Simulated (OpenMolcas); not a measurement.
# GeSiH5Cl (SMILES [SiH3][GeH2][Cl]), step by step

Aim: a single-point energy (HF/ANO-RCC-MB), then the energy (CASSCF(2,2)/ANO-RCC-VDZP), then an energy scan (CASPT2(2,2)/ANO-RCC-VDZP), then an energy scan (SC-NEVPT2(2,2)/ANO-RCC-VDZP), then the energy along one coordinate (MC-PDFT[tPBE](2,2)/ANO-RCC-VDZP) of GeSiH5Cl. 

The results are computed with OpenMolcas 26.06.

### 1 The molecule

GeSiH5Cl: 8 atoms, total charge 0, spin state singlet. As SMILES, `[SiH3][GeH2][Cl]`. Geometry: relaxed at PBE0-D4/def2-TZVP.

Bond lengths: Si1–Ge2 2.380 Å, Ge2–Cl3 2.169 Å, Si1–H4 1.487 Å, Si1–H5 1.484 Å, Si1–H6 1.484 Å, Ge2–H7 1.537 Å, Ge2–H8 1.537 Å. Some angles: Si1–Ge2–Cl3 106.5°, Si1–Ge2–H7 114.0°, Si1–Ge2–H8 114.0°, Cl3–Ge2–H7 106.1°, Cl3–Ge2–H8 106.1°, Ge2–Si1–H4 109.5°, Ge2–Si1–H5 108.9°, Ge2–Si1–H6 108.9°, H7–Ge2–H8 109.6°, H4–Si1–H5 109.7°.

### 2 A single-point energy at HF/ANO-RCC-MB (DKH2) (run 1)

File input.xyz:

```xyz
8

Si    -0.863600     0.827300    -0.302500
Ge     0.738300    -0.882000     0.118400
Cl     1.963100    -0.183700     1.766200
H     -1.744900     0.416200    -1.427300
H     -0.149800     2.078700    -0.658900
H     -1.678500     1.035600     0.920200
H      1.703100    -1.135200    -1.051200
H      0.124600    -2.213900     0.579200
```

File step1.inp:

```
* ClGeH5Si Hartree-Fock

&gateway
 coord = input.xyz
 basis = ANO-RCC-MB
 group = NoSym

&seward

&scf
 prorbitals = 0

&localisation
 occupied
 freeze
 pipek-mezey

&localisation
 fileorb = $Project.LocOrb
 virtual
 pipek-mezey
```

The run is started by

```bash
$ export MOLCAS_MEM=1860
$ pymolcas step1.inp > step1.log
```

Standard output, shortened:

```text
--- Start Module: gateway ---
[...]
--- Stop Module: gateway /rc=_RC_ALL_IS_WELL_ ---
[...]
      Basis functions           41
[...]
       Convergence after   8 Iterations
[...]
::    Total SCF energy                              -2850.2696620423
[...]
      Total spin, S                                     0.0000000000
[...]
      Total electronic charge=   68.000000
      Total            charge=   -0.000000
[...]
      Dipole Moment (debye):
      Origin of the operator (angstrom)=    0.6857   -0.3403    0.4256
                   X= -1.8432E+00               Y= -5.2540E-01               Z= -2.1319E+00           Total=  2.8668E+00
      Quadrupole Moment (debye*angstrom):
[...]
--- Start Module: localisation ---
[...]
--- Stop Module: localisation /rc=_RC_ALL_IS_WELL_ ---
--- Start Module: localisation ---
[...]
--- Stop Module: localisation /rc=_RC_ALL_IS_WELL_ ---
[...]
```

Wall time 8.1 s (1 thread of AMD EPYC 7R43 (Zen 3), shared host); peak memory 0.41 GiB.

### 3 A single-point energy at CASSCF(2,2)/ANO-RCC-VDZP (DKH2, RICD fitting) (run 2)

input.xyz is that of step 2.

File step2.input:

```
* ClGeH5Si CASSCF
>>> EXPORT MOLCAS_PRINT=2
&GATEWAY
Coord = input.xyz
Basis = ANO-RCC-MB
Group = NoSym
&SEWARD
&RASSCF
FileOrb = $CurrDir/step1.LocOrb
Alter = 2
1 31 34
1 35 36
Spin = 1
Nactel = 2 0 0
Inactive = 33
Ras2 = 2
OrbListing = Nothing
>>> COPY $Project.RunFile RUNFIL1
>>> COPY $Project.RasOrb INPORB
&GATEWAY
Coord = input.xyz
Basis = ANO-RCC-VDZP
Group = NoSym
RICD
&SEWARD
>>> COPY $Project.RunFile RUNFIL2
&EXPBAS
&RASSCF
FileOrb = $Project.ExpOrb
Spin = 1
Nactel = 2 0 0
Inactive = 33
Ras2 = 2
OrbListing = Nothing
```

The run is started by

```bash
$ export MOLCAS_MEM=1860
$ pymolcas step2.input > step2.log
```

Standard output, shortened:

```text
--- Start Module: gateway ---
[...]
      Basis functions           41
[...]
      Number of active orbitals                  2
[...]
      Spin quantum number                      0.0
[...]
      Active orbitals                            2
[...]
      Number of CSFs                             3
[...]
      Number of root(s) required                 1
[...]
      Convergence after 10 iterations
[...]
      printout of CI-coefficients larger than  0.05 for root  1
      energy=   -2850.276672
      conf/sym  11     Coeff  Weight
             1  20   0.99537 0.99076
             3  02  -0.09610 0.00924
      Natural orbitals and occupation numbers for root  1
      sym 1:   1.981529   0.018471
      ************************************************************************************************************************
      *                                                    Final results                                                     *
[...]
::    RASSCF root number  1 Total energy:  -2850.27667155
[...]
      Basis functions           88
[...]
      Convergence after 13 iterations
[...]
::    RASSCF root number  1 Total energy:  -2850.45405179
[...]
      Total electronic charge=   68.000000
      Total            charge=   -0.000000
[...]
```

It took 23 s on 1 thread of AMD EPYC 7R43 (Zen 3), shared host; peak memory 0.41 GiB.

### 4 An energy scan at CASPT2(2,2)/ANO-RCC-VDZP (DKH2, RICD fitting, ipea shift 0.25 Eh, pt2 variant SS) (run 3)

File step3.inp:

```
* ClGeH5Si CASPT2
>>> COPY $CurrDir/step2.RasOrb $Project.RasOrb
>>> ForEach K in (1, 2, 3, 4, 5, 6, 7, 8, 9)

&GATEWAY
  Coord
  $CurrDir/point$K.xyz
  Basis
  ANO-RCC-VDZP
  Group
  NoSym
  RICD

&SEWARD

&RASSCF
  FileOrb
  $Project.RasOrb
  Spin
  1
  Nactel
  2 0 0
  Inactive
  33
  Ras2
  2
  OrbListing
  Nothing

&CASPT2
  Imaginary
  0.2
  Frozen
  19
>>> EndDo
```

The run is started by

```bash
$ export MOLCAS_MEM=1860
$ pymolcas step3.inp > step3.log
```

Standard output:

```text
--- Start Module: gateway ---

                                              &GATEWAY

                       available to each process: 1.9 GB of memory, 1 thread

++    Symmetry information:
      ---------------------

                    Character Table for C1

                             E
                    a        1  x, y, xy, Rz, z, xz, Ry, yz, Rx, I
--

++    Basis set information:
      ----------------------

      Basis set label: SI.ANO-RCC...4S3P1D.

      Electronic valence basis set:
      ------------------
      Associated Effective Charge  14.000000 au
      Associated Actual Charge     14.000000 au
      Nuclear Model: Point charge

      Shell  nPrim  nBasis  Cartesian Spherical Contaminant
         s      17       4        X
         p      12       3        X
         d       5       1                 X

      Basis set label: GE.ANO-RCC...5S4P2D.

      Electronic valence basis set:
      ------------------
      Associated Effective Charge  32.000000 au
      Associated Actual Charge     32.000000 au
      Nuclear Model: Point charge

      Shell  nPrim  nBasis  Cartesian Spherical Contaminant
         s      20       5        X
         p      17       4        X
         d      11       2                 X

      Basis set label: CL.ANO-RCC...4S3P1D.

      Electronic valence basis set:
      ------------------
      Associated Effective Charge  17.000000 au
      Associated Actual Charge     17.000000 au
      Nuclear Model: Point charge

      Shell  nPrim  nBasis  Cartesian Spherical Contaminant
         s      17       4        X
         p      12       3        X
         d       5       1                 X

      Basis set label: H.ANO-RCC...2S1P.

      Electronic valence basis set:
      ------------------
      Associated Effective Charge   1.000000 au
      Associated Actual Charge      1.000000 au
      Nuclear Model: Point charge

      Shell  nPrim  nBasis  Cartesian Spherical Contaminant
         s       8       2        X
         p       4       1        X
--

++    Molecular structure info:
      -------------------------

                    ************************************************
                    **** Cartesian Coordinates / bohr, angstrom ****
                    ************************************************

     Center  Label                x              y              z                     x              y              z
        1      SI1             -1.329120       1.240220      -0.492070             -0.703340       0.656296      -0.260392
        2      GE2              1.395185      -1.666738       0.223744              0.738300      -0.882000       0.118400
        3      CL3              3.709721      -0.347143       3.337634              1.963100      -0.183700       1.766200
[... 4 lines of this table left out ...]
        8      H8               0.235460      -4.183665       1.094529              0.124600      -2.213900       0.579200

                    ***************************************
                    *    InterNuclear Distances / bohr    *
                    ***************************************

               1 SI1           2 GE2           3 CL3           4 H4            5 H5            6 H6
    1 SI1      0.000000
    2 GE2      4.047793        0.000000
    3 CL3      6.525050        4.098137        0.000000
    4 H4       2.809831        5.646270        9.003842        0.000000
    5 H5       2.804530        5.622582        7.036633        4.589619        0.000000
    6 H6       2.804475        5.623246        7.036508        4.589670        4.597334        0.000000
    7 H7       5.862961        2.904844        5.640981        6.767826        6.631015        8.112722
    8 H8       5.863764        2.904849        5.641003        6.768146        8.112843        6.633674

               7 H7            8 H8
    7 H7       0.000000
    8 H8       4.748239        0.000000

                    *******************************************
                    *    InterNuclear Distances / angstrom    *
                    *******************************************

               1 SI1           2 GE2           3 CL3           4 H4            5 H5            6 H6
    1 SI1      0.000000
    2 GE2      2.142000        0.000000
    3 CL3      3.452908        2.168641        0.000000
    4 H4       1.486899        2.987877        4.764628        0.000000
    5 H5       1.484093        2.975342        3.723626        2.428722        0.000000
    6 H6       1.484064        2.975693        3.723559        2.428749        2.432805        0.000000
    7 H7       3.102546        1.537177        2.985079        3.581379        3.508982        4.293068
    8 H8       3.102970        1.537180        2.985090        3.581549        4.293132        3.510389

               7 H7            8 H8
    7 H7       0.000000
    8 H8       2.512660        0.000000

                    **************************************
                    *    Valence Bond Angles / degree    *
                    **************************************
                          Atom centers                 Phi
                      4 H4       1 SI1      5 H5       109.67
                      4 H4       1 SI1      6 H6       109.67
                      5 H5       1 SI1      6 H6       110.10
                      7 H7       2 GE2      8 H8       109.63
--

            Nuclear Potential Energy            353.17388101 au

--- Stop Module: gateway /rc=_RC_ALL_IS_WELL_ ---
--- Module gateway spent 4 seconds ---

--- Start Module: seward ---

                                              &SEWARD

[... 135 lines left out ...]
      Convergence after 13 iterations
[... 12 lines left out ...]
      conf/sym  11     Coeff  Weight
[... 14 lines left out ...]
      RASSCF energy for state  1                  -2850.43352009
[... 42 lines left out ...]
      Dipole Moment (debye):
[... 125 lines left out ...]
      Imaginary shift                            0.20
[... 50 lines left out ...]
      Total energy:           -2850.9510469493
[... 299 lines left out ...]
                                         RASSCF iterations: Energy and convergence statistics
[... 22 lines left out ...]
      energy=   -2850.454050
[... 11 lines left out ...]
++    Final optimization conditions:
[... 17 lines left out ...]
      Von Neumann Entropy (Root   1) =  0.07095
[... 112 lines left out ...]
 ###    WARNING: User changed nr of frozen orbitals.                         ###
[... 88 lines left out ...]
      Reference energy:       -2850.4540495575
[... 232 lines left out ...]
      Nuclear repulsion energy =  325.92166424
[... 90 lines left out ...]
      printout of CI-coefficients larger than  0.05 for root  1
[... 9 lines left out ...]
      *                                                    Final results                                                     *
[... 19 lines left out ...]
::    RASSCF root number  1 Total energy:  -2850.44965998
[... 101 lines left out ...]
      Spin density orbitals for root   1 are written to the SPDORB.1 file
[... 98 lines left out ...]
  FINAL CASPT2 RESULT:
[... 32 lines left out ...]
::    CASPT2 Root  1     Total energy:  -2850.95697945
[... 292 lines left out ...]
      Note: transformation to natural orbitals
[... 8 lines left out ...]
      Natural orbitals and occupation numbers for root  1
[... 20 lines left out ...]
      Final state energy(ies):
[... 103 lines left out ...]
      Natural orbitals for root   1 are written to the RASORB.1 file
[... 72 lines left out ...]
 Compute H0 matrices for state    1
[... 33 lines left out ...]
      Reference weight:           0.85746
[... 309 lines left out ...]
      Convergence after 11 iterations
[... 12 lines left out ...]
      conf/sym  11     Coeff  Weight
[... 14 lines left out ...]
      RASSCF energy for state  1                  -2850.39455347
[... 42 lines left out ...]
      Dipole Moment (debye):
[... 123 lines left out ...]
      Imaginary shift                            0.20
[... 48 lines left out ...]
      Total energy:           -2850.8948969424
[... 298 lines left out ...]
                                         RASSCF iterations: Energy and convergence statistics
[... 22 lines left out ...]
      energy=   -2850.369690
[... 11 lines left out ...]
++    Final optimization conditions:
[... 17 lines left out ...]
      Von Neumann Entropy (Root   1) =  0.74609
[... 110 lines left out ...]
 ###    WARNING: User changed nr of frozen orbitals.                         ###
[... 86 lines left out ...]
      Reference energy:       -2850.3696900007
[... 233 lines left out ...]
      Nuclear repulsion energy =  265.07229251
[... 90 lines left out ...]
      printout of CI-coefficients larger than  0.05 for root  1
[... 9 lines left out ...]
      *                                                    Final results                                                     *
[... 19 lines left out ...]
::    RASSCF root number  1 Total energy:  -2850.35959500
[... 100 lines left out ...]
      Spin density orbitals for root   1 are written to the SPDORB.1 file
[... 95 lines left out ...]
  FINAL CASPT2 RESULT:
[... 30 lines left out ...]
::    CASPT2 Root  1     Total energy:  -2850.85583433
[... 292 lines left out ...]
      Note: transformation to natural orbitals
[... 8 lines left out ...]
      Natural orbitals and occupation numbers for root  1
[... 20 lines left out ...]
      Final state energy(ies):
[... 101 lines left out ...]
      Natural orbitals for root   1 are written to the RASORB.1 file
[... 72 lines left out ...]
 Compute H0 matrices for state    1
[... 31 lines left out ...]
      Reference weight:           0.85907
[... 309 lines left out ...]
      Convergence after  7 iterations
[... 12 lines left out ...]
      conf/sym  11     Coeff  Weight
[... 14 lines left out ...]
      RASSCF energy for state  1                  -2850.35704196
[... 42 lines left out ...]
      Dipole Moment (debye):
[... 50 lines left out ...]
      NBO located      1.000 non-bonded electrons on atom GE2
      NBO located      1.000 non-bonded electrons on atom GE2
      NBO located      1.000 non-bonded electrons on atom GE2
      NBO located      1.000 non-bonded electrons on atom GE2
      NBO located      1.000 non-bonded electrons on atom GE2
      NBO located      1.000 non-bonded electrons on atom GE2
      NBO located      1.008 non-bonded electrons on atom CL3
      NBO located      1.000 non-bonded electrons on atom CL3
      NBO located      1.000 non-bonded electrons on atom CL3
      NBO located      1.000 non-bonded electrons on atom CL3
      NBO located      1.000 non-bonded electrons on atom CL3
      NBO located      1.000 non-bonded electrons on atom CL3
      The remaining   10.869 electrons are to be considered as diffuse
--

--

      Average orbitals are written to the RASORB file
      Natural orbitals for root   1 are written to the RASORB.1 file
      Spin density orbitals for root   1 are written to the SPDORB.1 file

--- Stop Module: rasscf /rc=_RC_ALL_IS_WELL_ ---
--- Module rasscf spent 3 seconds ---

--- Start Module: caspt2 ---

                                              &CASPT2

                       available to each process: 1.9 GB of memory, 1 thread

 ###############################################################################
 ###    WARNING: User changed nr of frozen orbitals.                         ###
 ###############################################################################

++    Wave function specifications:
      -----------------------------

      Number of closed shell electrons          28
      Number of electrons in active shells       2
      Max number of holes in RAS1 space          0
      Max number of electrons in RAS3 space      0
      Number of inactive orbitals               14
      Number of active orbitals                  2
      Number of secondary orbitals              53
      Spin quantum number                      0.0
      State symmetry                             1
      Number of CSFs                             3
      Number of CASSCF root(s) available         1
      CASPT2 state passed to geometry opt.       1
      A file JOBMIX will be created
      This is a CASSCF or RASSCF reference function
--

++    Orbital specifications:
      -----------------------

      Symmetry species                           1
                                                 a
      Frozen orbitals                           19
      Inactive orbitals                         14
      Active orbitals                            2
      Secondary orbitals                        53
      Deleted orbitals                           0
      Number of basis functions                 88
--

++    CASPT2 specifications:
      ----------------------

      Type of calculation                        SS-CASPT2
      Fock operator                              state-specific
      IPEA shift                                 0.25
      Real shift                                 0.00
      Imaginary shift                            0.20
      The input orbitals will be transformed to quasi-canonical
--

--------------------------------------------------------------------------------
 Estimated memory requirements:
  POLY3 :                   250070
  RHS:                      569554
  SIGMA :                   550510
  PRPCTL:                        0
 Available workspace:    232486788

++ CASPT2 computation for group   1

********************************************************************************
 Multi-State initialization phase begins for group   1
--------------------------------------------------------------------------------
********************************************************************************
 Compute H0 matrices for state    1
--------------------------------------------------------------------------------
--------------------------------------------------------------------------------
 H0 matrices have been computed.

********************************************************************************
  CASPT2 EQUATION SOLUTION
--------------------------------------------------------------------------------

  Total nr of CASPT2 parameters:
   Before reduction:      387630
   After  reduction:      379719

 Variance of |WF0>:       2.2358067702

 The contributions to the second order correlation energy in atomic units.
-----------------------------------------------------------------------------------------------------------------------------
  IT.      VJTU        VJTI        ATVX        AIVX        VJAI        BVAT        BJAT        BJAI        TOTAL       RNORM
-----------------------------------------------------------------------------------------------------------------------------
   1     0.000000   -0.000001    0.000000   -0.004692   -0.013072   -0.000006   -0.033396   -0.440922   -0.492088    0.000766
   2     0.000000   -0.000001    0.000000   -0.004720   -0.013077   -0.000006   -0.033408   -0.440936   -0.492147    0.000073
   3     0.000000   -0.000001    0.000000   -0.004721   -0.013077   -0.000006   -0.033407   -0.440935   -0.492146    0.000004
-----------------------------------------------------------------------------------------------------------------------------

  FINAL CASPT2 RESULT:

      Reference energy:       -2850.3570419578
      E2 (Non-variational):      -0.4921451894
      Shift correction:          -0.0029340130
      E2 (Variational):          -0.4950792024
      Total energy:           -2850.8521211602
      Residual norm:              0.0000002875
      Reference weight:           0.85928

      Contributions to the CASPT2 correlation energy
      Active & Virtual Only:         -0.0000056142
      One Inactive Excited:          -0.0381275539
      Two Inactive Excited:          -0.4540120212

++ Denominators, etc.
--------------------------------------------------------------------------------------------------------------
 Report on small energy denominators, large coefficients, and large energy contributions.
CASE  SYMM ACTIVE-MIX  NON-ACTIVE INDICES          DENOMINATOR     RHS VALUE       COEFFICIENT     CONTRIBUTION
AIVX     1  Mu1.0004  In1.027 Se1.044               1.17312766     -0.03207445      0.02679242     -0.00085935
BJAIP    1  Se1.038 In1.029 Se1.038 In1.029         1.25258543      0.03345957     -0.02606925     -0.00087227
BJAIP    1  Se1.061 In1.032 Se1.061 In1.032         2.35709355      0.07840795     -0.03307684     -0.00259349
[... 8 lines of this table left out ...]
BJAIM    1  Se1.060 In1.032 Se1.061 In1.033         2.32975192      0.07649007     -0.03263329     -0.00249612
--

   (Skipping property calculation,
    use PROP keyword to activate)
--

  Total CASPT2 energies:
::    CASPT2 Root  1     Total energy:  -2850.85212116

  A NEW JOBIPH FILE NAMED 'JOBMIX' IS PREPARED.
********************************************************************************
--- Stop Module: caspt2 /rc=_RC_ALL_IS_WELL_ ---
--- Module caspt2 spent 1 second ---

>>> END FOREACH

.##################.
.# Happy landing! #.
.##################.

    Timing: Wall=133.41 User=116.88 System=15.21
```

Wall time 2.2 min (1 thread of AMD EPYC 7R43 (Zen 3), shared host); peak memory 0.25 GiB.

The scan, from its lowest point:

```csv
Ge2–Si1 (Å),energy (kJ/mol)
2.142,37.9
2.380,0.0
2.618,22.4
2.975,92.8
3.451,185.4
4.046,256.8
4.760,287.9
5.712,296.0
7.140,297.7
```

[end of part 1 of 3]
